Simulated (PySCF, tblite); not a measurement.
# C₂H₈BrFSi₂: geometry, infrared bands and NMR shifts

Aim: predict the infrared bands and NMR shifts of C₂H₈BrFSi₂ (`C[Si@@H](F)[C@H]([SiH3])Br`).

Programs: tblite 0.8.0 and PySCF 2.14.0, with density-fitted response routines of our own. Each step states its level of theory. These are calculated values for one molecule in the gas phase, unless marked as measured. Atoms count from 0, in the outputs and in this text.

## 1. Starting geometry

14 atoms, charge 0, multiplicity 1; geometry from: force field or distance geometry start.

Bonds of the start (Å): C0–Si1 1.86, Si1–F2 1.70, Si1–C3 1.85, C3–Si4 1.85, C3–Br5 1.93, C0–H6 1.12, C0–H7 1.11, C0–H8 1.12, Si1–H9 1.49, C3–H10 1.11, Si4–H11 1.47, Si4–H12 1.46, Si4–H13 1.47.

## 2. Geometry optimisation with GFN2-xTB

What the job is given:

```
{"job": {"kind": "relax", "xc": "GFN2-xTB", "basis": "xTB"}, "charge": 0, "multiplicity": 1}
C     -2.328600    -0.419800     0.017900
Si    -0.614200    -0.652600     0.706900
F      0.037300    -2.134100     0.177000
C      0.500600     0.757300     0.256400
Si     2.296400     0.303700     0.194500
Br     0.248700     2.243900     1.459000
H     -2.200600    -0.035300    -1.024400
H     -2.834500    -1.403700    -0.014900
H     -2.911900     0.327800     0.605600
H     -0.788500    -0.687100     2.189000
H      0.207100     1.098000    -0.757000
H      2.908100     1.133400    -0.855900
H      2.458900    -1.111800    -0.144700
H      3.020500     0.579800     1.448300
```

The run is started by

```sh
$ OMP_NUM_THREADS=1 python probes_run.py task.json out
```

The driver reads the jobs from task.json and runs them one after another.

The program printed:

```text
step      E/eV     max force
  0    -562.47681    2.293
  1    -562.66902    1.159
  2    -562.75257    0.659
  3    -562.78008    0.638
  4    -562.81827    0.469
  5    -562.83419    0.404
  6    -562.85085    0.318
  7    -562.85766    0.180
  8    -562.86295    0.168
  9    -562.86736    0.207
 10    -562.87288    0.262
 11    -562.87735    0.200
 12    -562.87977    0.088
 13    -562.88089    0.085
 14    -562.88185    0.096
 15    -562.88307    0.114
 16    -562.88433    0.115
 17    -562.88524    0.072
 18    -562.88587    0.075
 19    -562.88655    0.079
 20    -562.88760    0.120
 21    -562.88909    0.147
 22    -562.89071    0.116
 23    -562.89208    0.095
 24    -562.89333    0.097
 25    -562.89475    0.108
 26    -562.89639    0.127
 27    -562.89813    0.110
 28    -562.89987    0.140
 29    -562.90159    0.121
 30    -562.90353    0.113
 31    -562.90619    0.163
 32    -562.90998    0.227
 33    -562.91491    0.268
 34    -562.92063    0.258
 35    -562.92516    0.154
 36    -562.92761    0.171
 37    -562.93017    0.184
 38    -562.93358    0.225
 39    -562.93434    0.262
 40    -562.93930    0.154
 41    -562.94085    0.090
 42    -562.94208    0.088
 43    -562.94266    0.085
 44    -562.94434    0.127
 45    -562.94552    0.125
 46    -562.94649    0.069
 47    -562.94704    0.069
 48    -562.94762    0.075
 49    -562.94822    0.083
 50    -562.94876    0.072
 51    -562.94912    0.039
 52    -562.94937    0.041
 53    -562.94960    0.047
 54    -562.94983    0.042
 55    -562.95003    0.025
 56    -562.95017    0.021
 57    -562.95025    0.021
 58    -562.95033    0.020
 59    -562.95041    0.021
 60    -562.95051    0.032
 61    -562.95063    0.035
 62    -562.95073    0.025
 63    -562.95078    0.019
 64    -562.95082    0.017
 65    -562.95086    0.022
 66    -562.95091    0.024
 67    -562.95095    0.016
 68    -562.95098    0.013
 69    -562.95101    0.014
 70    -562.95106    0.022
 71    -562.95114    0.034
 72    -562.95126    0.036
 73    -562.95135    0.022
 74    -562.95141    0.018
 75    -562.95146    0.021
 76    -562.95156    0.027
 77    -562.95173    0.042
 78    -562.95196    0.044
 79    -562.95214    0.027
 80    -562.95221    0.018
 81    -562.95225    0.017
 82    -562.95230    0.019
 83    -562.95238    0.025
 84    -562.95249    0.027
 85    -562.95259    0.034
 86    -562.95268    0.030
 87    -562.95276    0.028
 88    -562.95287    0.021
 89    -562.95296    0.015
 90    -562.95299    0.013
 91    -562.95301    0.012
 92    -562.95303    0.012
 93    -562.95306    0.015
 94    -562.95309    0.011
 95    -562.95310    0.010
```

Hardware: 1 thread of Arm Neoverse V2, shared host.

Along the way: (not every step is listed)

```csv
step,energy from step 0 (eV),largest force (eV/Å)
0,0.0000,2.2930
1,-0.1922,1.1590
2,-0.2758,0.6586
3,-0.3033,0.6380
4,-0.3415,0.4687
5,-0.3574,0.4036
6,-0.3740,0.3180
7,-0.3809,0.1799
8,-0.3861,0.1675
16,-0.4075,0.1149
24,-0.4165,0.0966
32,-0.4332,0.2266
40,-0.4625,0.1542
48,-0.4708,0.0747
56,-0.4734,0.0211
64,-0.4740,0.0171
72,-0.4745,0.0357
80,-0.4754,0.0177
88,-0.4761,0.0206
90,-0.4762,0.0129
91,-0.4762,0.0116
92,-0.4762,0.0120
93,-0.4763,0.0146
94,-0.4763,0.0110
95,-0.4763,0.0097
```

Distances of close pairs at the start and the end, largest changes first:

```csv
bond,before (Å),after (Å),change (Å)
Si1–F2,1.703,1.621,-0.082
C3–Si4,1.853,1.910,+0.057
C3–Br5,1.929,1.978,+0.049
Si1–C3,1.853,1.900,+0.047
Si1–H9,1.493,1.454,-0.038
C0–H6,1.118,1.088,-0.030
C0–H8,1.116,1.086,-0.030
C0–Si1,1.862,1.889,+0.026
```

The next job starts from the end point, and lists it.

## 3. Harmonic vibrations with GFN2-xTB

What the job is given:

```
{"job": {"kind": "ir", "xc": "GFN2-xTB", "basis": "xTB"}, "charge": 0, "multiplicity": 1}
C     -2.413537    -0.380670     0.134720
Si    -0.635557    -0.700041     0.685381
F     -0.126425    -2.081155     0.006872
C      0.551536     0.629182     0.025379
Si     2.423952     0.345493     0.275992
Br     0.108365     2.308115     0.972401
H     -2.495233    -0.375187    -0.950070
H     -3.075521    -1.156254     0.508652
H     -2.780981     0.573722     0.499904
H     -0.453320    -0.894054     2.115096
H      0.342846     0.852162    -1.020727
H      3.109812     1.525651    -0.249664
H      2.790357    -0.861190    -0.459355
H      2.653028     0.213754     1.713277
```

The program printed:

```text
mode    cm-1     km/mol
  1      37.1      3.42
  2      84.7      3.50
  3     108.7      0.13
  4     121.6      0.26
  5     139.3      1.14
  6     162.1      4.56
  7     179.9     12.72
  8     198.1      7.84
  9     244.7      9.08
 10     467.0      1.67
 11     527.4     20.92
 12     591.1    103.03
 13     624.3     47.49
 14     659.7    126.55
 15     695.9     66.87
 16     736.8     55.14
 17     753.9    137.59
 18     774.3    156.34
 19     783.9    390.43
 20     800.9    117.38
 21     824.7     39.99
 22     840.8    213.35
 23     858.8    277.42
 24    1072.8     82.86
 25    1127.7      8.28
 26    1375.8     32.04
 27    1466.9      0.62
 28    1472.9      2.58
 29    2285.9    253.64
 30    2295.2    151.00
 31    2309.3    327.86
 32    2346.9    265.05
 33    2958.3     12.62
 34    3022.5     13.14
 35    3043.0     17.39
 36    3048.0     16.03
```

Hardware: 1 thread of Arm Neoverse V2, shared host.

Which atoms move in the most intense modes:

```csv
cm⁻¹,km/mol,atoms
774,156.3,"H11 51 %, H13 29 %, H12 14 %"
784,390.4,"H11 32 %, H13 31 %, H12 19 %, Si4 12 %"
841,213.3,"H8 24 %, Si1 24 %, C0 12 %, C3 11 %"
859,277.4,"C3 24 %, Si1 23 %, H7 16 %"
2286,253.6,H11 96 %
2295,151.0,H13 94 %
2309,327.9,H12 95 %
2347,265.1,H9 96 %
```

## 4. NMR shieldings: PBE0/pcSseg-1

Same as in step 3 but for these lines:

```diff
@@ -1,2 +1,2 @@
-{"job": {"kind": "ir", "xc": "GFN2-xTB", "basis": "xTB"}, "charge": 0, "multiplicity": 1}
+{"job": {"kind": "nmr", "xc": "PBE0", "basis": "pcSseg-1"}, "charge": 0, "multiplicity": 1}
 C     -2.413537    -0.380670     0.134720
```

Level: GIAO PBE0/pcSseg-1 NMR shielding, non-relativistic, gas phase.

The program printed:

```text
coarse grid: 55592 points
cycle   1  E = -3332.9610185944  dE = -9.914e-01  |g| = 8.992e-01  |ddm| = 3.401e+00
cycle   2  E = -3332.9129463008  dE =  4.807e-02  |g| = 9.139e-01  |ddm| = 1.101e+00
cycle   3  E = -3333.0258254571  dE = -1.129e-01  |g| = 2.239e-01  |ddm| = 7.980e-01
cycle   4  E = -3333.0325670595  dE = -6.742e-03  |g| = 4.644e-02  |ddm| = 1.622e-01
cycle   5  E = -3333.0329126422  dE = -3.456e-04  |g| = 1.090e-02  |ddm| = 3.886e-02
cycle   6  E = -3333.0329421621  dE = -2.952e-05  |g| = 2.199e-03  |ddm| = 1.138e-02
cycle   7  E = -3333.0329431031  dE = -9.410e-07  |g| = 1.310e-03  |ddm| = 3.422e-03
final grid: 113928 points
cycle   8  E = -3333.0329153520  dE =  7.001e-07  |g| = 2.099e-03  |ddm| = 3.078e-03
cycle   9  E = -3333.0329133373  dE =  2.015e-06  |g| = 3.459e-03  |ddm| = 4.924e-03
cycle  10  E = -3333.0329165243  dE = -3.187e-06  |g| = 1.186e-04  |ddm| = 3.087e-03
cycle  11  E = -3333.0329165274  dE = -3.150e-09  |g| = 1.019e-05  |ddm| = 9.424e-05
cycle  12  E = -3333.0329165275  dE = -2.819e-11  |g| = 4.552e-06  |ddm| = 1.243e-05
converged SCF energy = -3333.0329165275

GIAO shielding tensors (ppm)
atom      isotropic    diamagn.    paramagn.     s11        s22        s33       span
  0 C      189.076     254.658     -65.583    183.288    186.425    197.515     14.227
  1 Si     335.721     878.486    -542.765    289.897    356.909    360.356     70.459
  2 F      357.256     470.935    -113.680    334.314    359.201    378.251     43.937
  3 C      164.263     258.547     -94.284    141.321    150.480    200.987     59.666
  4 Si     412.111     879.295    -467.184    383.324    392.107    460.902     77.578
  5 Br    2427.738    3124.068    -696.330   2027.158   2217.310   3038.746   1011.587
  6 H       31.324      31.312       0.011     26.980     28.948     38.042     11.062
  7 H       31.209      28.190       3.019     26.616     27.703     39.308     12.692
  8 H       31.055      30.404       0.651     25.143     31.137     36.884     11.741
  9 H       26.738      29.341      -2.603     23.660     25.366     31.189      7.530
 10 H       29.215      33.554      -4.338     24.062     26.947     36.637     12.575
 11 H       27.500      28.605      -1.105     23.343     25.979     33.179      9.836
 12 H       27.280      28.734      -1.454     22.735     25.510     33.595     10.860
 13 H       27.701      28.768      -1.067     24.235     26.158     32.712      8.477
```

It took 22 s on 1 thread of Arm Neoverse V2, shared host; peak memory 0.86 GiB.

The references, computed at this level on geometries of the same kind, shield at (ppm): 1H TMS 31.72, 13C TMS 186.9, 29Si TMS 349.2, 19F CFCl3 170.9, 79Br HBr 2622. Their shielding less the atom's gives the shift. The references are single molecules in the gas phase, so shifts against H2O, NH3, PH3, H3PO4 or CFCl3 are not on the usual liquid scales and can be off by tens of ppm. Atoms listed in one row are averaged.

```csv
atoms,environment,σ (ppm),δ (ppm),δ scaled to CDCl3
C3,sp3 CH bonded to Br and 2 Si,164.3,22.7,5.4
C0,methyl carbon bonded to Si,189.1,-2.2,-4.0
H9,"hydrogen on a silicon bonded to 2 C, F",26.74,4.98,–
"H11, H12, H13",hydrogen on a silicon bonded to C,27.49,4.22,–
H10,hydrogen on an sp3 CH bonded to Br and 2 Si,29.22,2.50,2.46
"H6, H7, H8",hydrogen on a methyl carbon bonded to Si,31.20,0.52,0.60
Si1,"silicon bonded to 2 C, F, H",335.7,13.4,–
Si4,"silicon bonded to C, 3 H",412.1,-63.0,–
F2,fluorine bonded to Si,357.3,-186.3,–
Br5,bromine bonded to C,2428,194,–
```

The scaled column applies a straight-line fit of computed shieldings to shifts measured in CDCl3, with any fitted terms for Cl, Br or S neighbours, and one for carbons that bear F (root-mean-square error 0.16 ppm for H, 1.9 ppm for C).

Charges from the same density, by scheme (e):

```csv
atoms,Mulliken,IAO,Hirshfeld,ESP fit
C0,-0.65,-0.74,-0.21,-0.80
Si1,1.10,1.22,0.43,0.92
F2,-0.43,-0.54,-0.21,-0.33
C3,-0.78,-0.71,-0.18,-0.78
Si4,0.55,0.62,0.30,0.40
Br5,-0.16,-0.05,-0.02,-0.04
```

Mayer bond orders: C0–Si1 0.97, Si1–F2 0.91, Si1–C3 0.80, C3–Si4 0.82, C3–Br5 0.97.

## 5. Results

| quantity | value |
| --- | --- |
| strongest single infrared mode (GFN2-xTB) | 784 cm⁻¹, 390 km/mol |
| zero-point energy (GFN2-xTB) | 55.8 kcal/mol |
| 13C shifts against TMS (PBE0/pcSseg-1) | 22.7, -2.2 ppm |
| 1H shifts against TMS (PBE0/pcSseg-1, means over atoms taken as alike) | 4.98, 4.22, 2.50, 0.52 ppm |
| 29Si shifts against TMS (PBE0/pcSseg-1) | 13.4, -63.0 ppm |
| 19F shifts against CFCl3 (PBE0/pcSseg-1) | -186.3 ppm |
| 79Br shifts against HBr (PBE0/pcSseg-1) | 194 ppm |

**Reading.** Relaxing lowered the energy by 0.476 eV in 95 steps; the close pair that moved most is Si1–F2, from 1.703 to 1.621 Å. No mode is imaginary among the 36: a minimum at this level. The strongest single mode, at 784 cm⁻¹, is carried by H11, H13, H12, Si4. Unscaled tight-binding wavenumbers are off by several per cent, some by more. Its intensities can rank the bands wrongly. C3 stands next to heavy halogen, whose spin-orbit shielding this run leaves out, so the computed shift lies too far downfield, most of all for carbon beside Br or I. At PBE0/pcSseg-1: The largest span, 1012 ppm, is at Br5, where the paramagnetic term is -696 ppm. Spin-orbit coupling is left out, which matters for shieldings and couplings at and beside the heavy atoms.
